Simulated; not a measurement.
# Ta2Co3Ge: from a guess to a relaxed structure

The task: take a trial cell of Ta2Co3Ge to zero force and stress.

Program: an electronic-structure code. Level of theory: DFT PBE, scalar-relativistic, plane waves, PAW. These are calculated values, not measurements.

**1. The system as given**

The structure is hexagonal, space group P-6m2 (No. 187). Conventional cell: a = 4.950 Å, b = 4.950 Å, c = 4.288 Å, α = 90.00°, β = 90.00°, γ = 120.00°. Ta (site symmetry -6m2) has 6 Co at 2.67 Å and 3 Ta at 2.86 Å as nearest neighbours. Around Ta (site symmetry -6m2) lie 6 Co at 2.49 Å and 3 Ta at 2.86 Å. Co (site symmetry mm2) has 2 Co at 2.19 Å and 2 Ge at 2.48 Å and 2 Ta at 2.49 Å as nearest neighbours. Around Ge (site symmetry -6m2) lie 6 Co at 2.48 Å.

Coordinates:

```
Ta Co Ge
1.0
     4.94951    0.00000    0.00000
    -2.47475    4.28640    0.00000
     0.00000    0.00000    4.28834
Ta Co Ge
2 3 1
Direct
  0.66667 0.33333 0.50000
  0.33333 0.66667 0.50000
  0.48097 0.51903 0.00000
  0.48097 0.96194 0.00000
  0.03806 0.51903 0.00000
  0.00000 0.00000 0.00000
```

A structure generator made this guess: random cell by space group and Wyckoff sites (P-6m2, No. 187). Lengths come from tabulated atomic sizes and are only a guess.

**2. Probe: one point on a coarse mesh**

input.yaml reads:

```yaml
crystal:
  lattice:
    - [4.94950579, 0.0, 0.0]
    - [-2.4747529, 4.28639775, 0.0]
    - [0.0, 0.0, 4.28834324]
  atoms:
    - { symbol: Ta, position: [0.66666667, 0.33333333, 0.5] }
    - { symbol: Ta, position: [0.33333333, 0.66666667, 0.5] }
    - { symbol: Co, position: [0.48097005, 0.51902995, 0.0], spin: 3.0 }
    - { symbol: Co, position: [0.48097005, 0.96194009, 0.0], spin: -3.0 }
    - { symbol: Co, position: [0.03805991, 0.51902995, 0.0], spin: 3.0 }
    - { symbol: Ge, position: [0.0, 0.0, 0.0] }
basis:
  ecutwfc: 420
kpoints:
  mp_grid: { grid: [6, 6, 4] }
hamiltonian:
  xc: pbe
scf:
  occupations: { method: gaussian, width: 0.1 }
  lower_state_search: "off"
output:
  forces: true
  stress: true
  eigenvalues: true
  populations: true
magnetization:
  spin_polarized: true
```

On the command line:

```console
$ dft run input.yaml --threads 4 --pin off --max-ram 8192MiB --backend cpu --events-out ev --progress --plain --runs-dir out
```

What it wrote (excerpt; [...] marks lines left out):

```text
Warning: RAYON_NUM_THREADS=4 ignored (pool sized by the plan → 4); use --threads N
[...]
Pseudopotentials: kind: paw
Pseudopotential: Ta, paw, valence charge 13, recommended cutoff 420 eV (normal), Ta.paw
Pseudopotential: Co, paw, valence charge 17, recommended cutoff 420 eV (normal), Co.paw
Pseudopotential: Ge, paw, valence charge 14, recommended cutoff 420 eV (normal), Ge.paw
Functional definition: PBE
[...]
Crystal: 6 atoms, lattice volume = 90.980 Å³
Basis set: ecut = 420 eV, 1737 PW (Γ), exchange–correlation on 72×72×60 points (8 copies of the dense FFT grid, shifted against one another)
Bands: 60, of which v1, the nominal top of the filled ones, is band 46 counted from 1 (45 counted from 0)
Symmetry: 4 space group operations
Space group: Amm2 (ITA 38), of the structure as read, at distance tolerance 4.5e-5 Å
[...]
WARN: the starting moments were not kept: the SCF closed with an absolute magnetisation of 3.4e-5 μB, where they sum to 9 μB in size (3 sites). That is at most 0.1 of that sum. Measured as dr2_m measures the in/out step, that magnetisation stands 3.1e-10 eV from none, at or under the [...]
--- Forces (eV/Å), atoms counted from 1 ---
  atom   1  Ta    -0.00000000     0.00000084     0.00000000
  atom   2  Ta     0.00000000    -0.00000141     0.00000000
  atom   3  Co     4.03806118    -2.33137627     0.00000000
  atom   4  Co    -0.00000000     4.66275032     0.00000000
  atom   5  Co    -4.03806117    -2.33137627     0.00000000
  atom   6  Ge    -0.00000000     0.00000014     0.00000000
[...]
--- Stress (GPa, compression-positive) ---
        7.425439      -0.000000       0.000000
       -0.000000       7.425440       0.000000
        0.000000       0.000000       7.048937
  P = ⅓ Tr σ = 7.2999 GPa (72.999 kbar)
--- Band table (eV; the first three rows and the last of 78) ---
[...]
--- Löwdin populations: 6 sites ---
  site symbol       q [e]    m [muB]
     0     Ta     12.8573    -0.0000
     1     Ta     12.9324    -0.0000
     2     Co     16.7117     0.0000
     3     Co     16.7117     0.0000
     4     Co     16.7117     0.0000
     5     Ge     14.3301     0.0000
  spilling = 0.008188 (of n_electrons = 91.000000)
```

Run time: 34 s. Hardware: 4 threads of Arm Neoverse V2, shared host; peak memory 0.62 GiB.

Site by site:

| atom | Löwdin electrons |
| --- | --- |
| Ta1 | 12.86 |
| Ta2 | 12.93 |
| Co3 | 16.71 |
| Co4 | 16.71 |
| Co5 | 16.71 |
| Ge6 | 14.33 |

The Löwdin counts miss 0.75 of the 91 electrons, which the atomic orbitals do not span, so they are no charges.

The probe gives pressure 7.3 GPa, largest force 4.66 eV/Å, gap on this mesh none (metal). A guess like this is first relaxed loosely on the coarse mesh.

(Part 1 of 4 ends here.)
